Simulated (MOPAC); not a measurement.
# PM6-DH2X run of C7H8 (toluene)

What is the vertical ionisation energy of C7H8 (toluene) at PM6-DH2X? 

The results are computed with MOPAC 23.2.5.

6 further runs of the same task are left out: 6 set aside as unsound or not needed.

## (1) The structure to begin with

C7H8 has 15 atoms, charge 0, and is taken as a singlet. SMILES: `Cc1ccccc1`. The shape was relaxed beforehand at PM6-DH2X.

Bond lengths: C1–C2 1.495 Å, C2–C3 1.404 Å, C3–C4 1.397 Å, C4–C5 1.398 Å, C5–C6 1.399 Å, C2–C7 1.404 Å, C6–C7 1.397 Å, C1–H8 1.098 Å, C1–H9 1.100 Å, C1–H10 1.098 Å, C3–H11 1.087 Å, C4–H12 1.089 Å, C5–H13 1.087 Å, C6–H14 1.089 Å, C7–H15 1.087 Å. Some angles: C1–C2–C3 120.3°, C1–C2–C7 120.2°, C3–C2–C7 119.5°, C2–C3–C4 120.1°, C3–C4–C5 120.3°, C4–C5–C6 119.7°, C5–C6–C7 120.3°, C2–C7–C6 120.1°, C2–C1–H8 112.3°, C2–C1–H9 110.6°.

## (2) The harmonic vibrations at PM6-DH2X

Contents of job.mop:

```
FORCE THERMO(298,398,100) PM6-DH2X AUX(PRECISION=6) T=10M THREADS=1


C     -0.455364 +1    -0.226835 +1     2.153069 +1
C     -0.152954 +1    -0.077293 +1     0.697038 +1
C      0.628874 +1    -1.037260 +1     0.034501 +1
C      0.920366 +1    -0.887266 +1    -1.323377 +1
C      0.437524 +1     0.218095 +1    -2.030788 +1
C     -0.340552 +1     1.175936 +1    -1.372772 +1
C     -0.636344 +1     1.032237 +1    -0.015283 +1
H     -0.479930 +1    -1.278336 +1     2.468262 +1
H      0.310213 +1     0.276918 +1     2.761971 +1
H     -1.425160 +1     0.211110 +1     2.423999 +1
H      1.008893 +1    -1.899211 +1     0.577802 +1
H      1.526055 +1    -1.635391 +1    -1.832364 +1
H      0.665516 +1     0.332169 +1    -3.087619 +1
H     -0.718224 +1     2.037864 +1    -1.920450 +1
H     -1.241546 +1     1.781583 +1     0.489452 +1
```

Launch:

```console
$ mopac job.mop
```

job.out:

```text
MOPAC v23.2.5
PM6-DH2X CALCULATION RESULTS
[...]
           Empirical Formula: C7 H8  =    15 atoms
      MOLECULAR POINT GROUP   :   Cs
[...]
 DIPOLE           X         Y         Z       TOTAL
 POINT-CHG.    -0.555    -0.002    -0.045     0.557
 HYBRID        -0.127    -0.000    -0.008     0.127
 SUM           -0.682    -0.002    -0.053     0.684
          GRADIENT NORM =   0.12017
[...]
          ZERO POINT ENERGY      74.433 KCAL/MOL
[...]
 FREQUENCY           115.40         C  1 -- H  9         +33.5% (471.2%)      0.0%
[...]
 FREQUENCY           183.09         C  1 -- C  2         +22.0% (249.9%)      0.0%
[...]
 FREQUENCY          2761.16         C  5 -- H 13         +48.1% ( 70.1%)    100.0%
[...]
 FREQUENCY          2762.63         C  7 -- H 15         +40.8% ( 64.5%)    100.0%
[...]
 FREQUENCY          2770.67         C  5 -- H 13         +30.7% ( 55.8%)    100.0%
[...]
 FREQUENCY          2782.13         C  1 -- H  8         +31.3% ( 54.0%)     95.5%
[...]
   TEMP. (K)   PARTITION FUNCTION   H.O.F.    ENTHALPY  HEAT CAPACITY ENTROPY
                                   KCAL/MOL   CAL/MOLE    CAL/K/MOL  CAL/K/MOL
 298.00  VIB.     0.9641D+01                  2161.9195    17.9733    11.7579
         ROT.     0.1760D+06                   888.2803     2.9808    26.9822
         INT.     0.1696D+07                  3050.1998    20.9541    38.7401
         TRA.     0.8551D+27                  1480.4672     4.9680    39.4718
         TOT.                       13.079    4530.6670    25.9221    78.2118
 298.00  VIB.     0.9641D+01                  2161.9195    17.9733    11.7579
         ROT.     0.1760D+06                   888.2803     2.9808    26.9822
[...]
           FORCE CONSTANT IN CARTESIAN COORDINATES (Millidynes/A)
    ATOM   CHEMICAL       X               Y               Z
   NUMBER   SYMBOL  FORCE CONSTANT  FORCE CONSTANT  FORCE CONSTANT
      1       C        7.648238        6.461263        6.012784
      2       C       10.851420       10.292784        2.588804
      3       C       10.209570        9.544818        2.180432
      4       C       10.124735        9.720708        2.232337
      5       C        9.592386       10.193118        2.184685
      6       C       10.124813        9.720745        2.232223
      7       C       10.209518        9.544819        2.180483
      8       H        1.253398        2.819050        1.263585
      9       H        1.150954        0.505930        3.628008
     10       H        1.253665        2.851139        1.231230
[...]
 * JOB ENDED NORMALLY *
[...]
```

Wall time 0.18 s (1 thread of Intel Xeon 6975P-C (Granite Rapids), shared host).

## (3) The doublet cation: the energy at PM6-DH2X

Contents of calc.mop:

```
DOUBLET CHARGE=1 UHF DISP 1SCF PM6-DH2X AUX(PRECISION=6) T=10M THREADS=1
PM6-DH2X energy

C -0.455364 1 -0.226835 1 2.153069 1
C -0.152954 1 -0.077293 1 0.697038 1
C 0.628874 1 -1.037260 1 0.034501 1
C 0.920366 1 -0.887266 1 -1.323377 1
C 0.437524 1 0.218095 1 -2.030788 1
C -0.340552 1 1.175936 1 -1.372772 1
C -0.636344 1 1.032237 1 -0.015283 1
H -0.479930 1 -1.278336 1 2.468262 1
H 0.310213 1 0.276918 1 2.761971 1
H -1.425160 1 0.211110 1 2.423999 1
H 1.008893 1 -1.899211 1 0.577802 1
H 1.526055 1 -1.635391 1 -1.832364 1
H 0.665516 1 0.332169 1 -3.087619 1
H -0.718224 1 2.037864 1 -1.920450 1
H -1.241546 1 1.781583 1 0.489452 1
```

Launch:

```console
$ mopac calc.mop
```

calc.out:

```text
MOPAC v23.2.5
PM6-DH2X CALCULATION RESULTS
[...]
           Empirical Formula: C7 H8  =    15 atoms
      MOLECULAR POINT GROUP   :   Cs
[...]
     SCF FIELD WAS ACHIEVED
[...]
                              SUM =        216.56223 KCAL/MOL = FINAL HEAT OF FORMATION
          TOTAL ENERGY            =       -956.89516 EV
          ELECTRONIC ENERGY       =      -4301.88368 EV
          CORE-CORE REPULSION     =       3344.98852 EV
          COSMO AREA              =        138.59 SQUARE ANGSTROMS
          COSMO VOLUME            =        129.85 CUBIC ANGSTROMS
          IONIZATION POTENTIAL    =         15.474172 EV
          ALPHA SOMO LUMO (EV)    =        -15.474 -5.912
          BETA  SOMO LUMO (EV)    =        -15.566 -8.420
          NO. OF ALPHA ELECTRONS  =         18
          NO. OF BETA  ELECTRONS  =         17
          MOLECULAR WEIGHT        =         92.1402         POINT GROUP:  Cs
[...]
                             CARTESIAN COORDINATES
   1    C       -0.455364000    -0.226835000     2.153069000
   2    C       -0.152954000    -0.077293000     0.697038000
   3    C        0.628874000    -1.037260000     0.034501000
   4    C        0.920366000    -0.887266000    -1.323377000
   5    C        0.437524000     0.218095000    -2.030788000
   6    C       -0.340552000     1.175936000    -1.372772000
   7    C       -0.636344000     1.032237000    -0.015283000
   8    H       -0.479930000    -1.278336000     2.468262000
   9    H        0.310213000     0.276918000     2.761971000
  10    H       -1.425160000     0.211110000     2.423999000
  11    H        1.008893000    -1.899211000     0.577802000
  12    H        1.526055000    -1.635391000    -1.832364000
  13    H        0.665516000     0.332169000    -3.087619000
[...]
              NET ATOMIC CHARGES AND DIPOLE CONTRIBUTIONS
  ATOM NO.   TYPE          CHARGE      No. of ELECS.   s-Pop       p-Pop
    1          C          -0.560648        4.5606     1.09521     3.46544
    2          C           0.369232        3.6308     1.12452     2.50625
    3          C          -0.189963        4.1900     1.12994     3.06002
    4          C          -0.085306        4.0853     1.12242     2.96288
    5          C           0.042294        3.9577     1.13776     2.81995
    6          C          -0.085809        4.0858     1.12236     2.96345
    7          C          -0.189694        4.1897     1.12995     3.05974
    8          H           0.219048        0.7810     0.78095
    9          H           0.238289        0.7617     0.76171
   10          H           0.219790        0.7802     0.78021
   11          H           0.211130        0.7889     0.78887
   12          H           0.202776        0.7972     0.79722
[...]
 DIPOLE           X         Y         Z       TOTAL
 POINT-CHG.     0.100     0.067     0.033     0.125
 HYBRID        -0.005    -0.002     0.046     0.046
 SUM            0.095     0.065     0.079     0.140
[...]
                    (S**2)  =    0.813585
[...]
 * JOB ENDED NORMALLY *
[...]
```

It took 0.04 s on 1 thread of Intel Xeon 6975P-C (Granite Rapids), shared host.

## (4) Summary of results

At PM6-DH2X:

| quantity | value |
| --- | --- |
| run 2, PM6-DH2X: heat of formation | 13.1 kcal/mol |
| run 2, PM6-DH2X: lowest harmonic wavenumber | 115 cm⁻¹ |
| run 2, PM6-DH2X: highest harmonic wavenumber | 2782 cm⁻¹ |
| run 2, PM6-DH2X: zero-point energy | 311.4 kJ/mol |
| doublet cation: total energy | -35.16525 Eh |
| doublet cation: HOMO energy (over α and β) | -15.47 eV |
| doublet cation: LUMO energy (over α and β) | -8.42 eV |
| doublet cation: dispersion energy | -4.71 kJ/mol |
| doublet cation: heat of formation | 216.6 kcal/mol |
| doublet cation: ⟨S²⟩ | 0.814 |
| vertical ionisation energy (to the doublet cation) | 8.824 eV |

**Reading.** The vertical ionisation energy comes to 8.82 eV (851 kJ/mol). All 39 modes (run 2, PM6-DH2X) are real, so the shape is a minimum at this level.
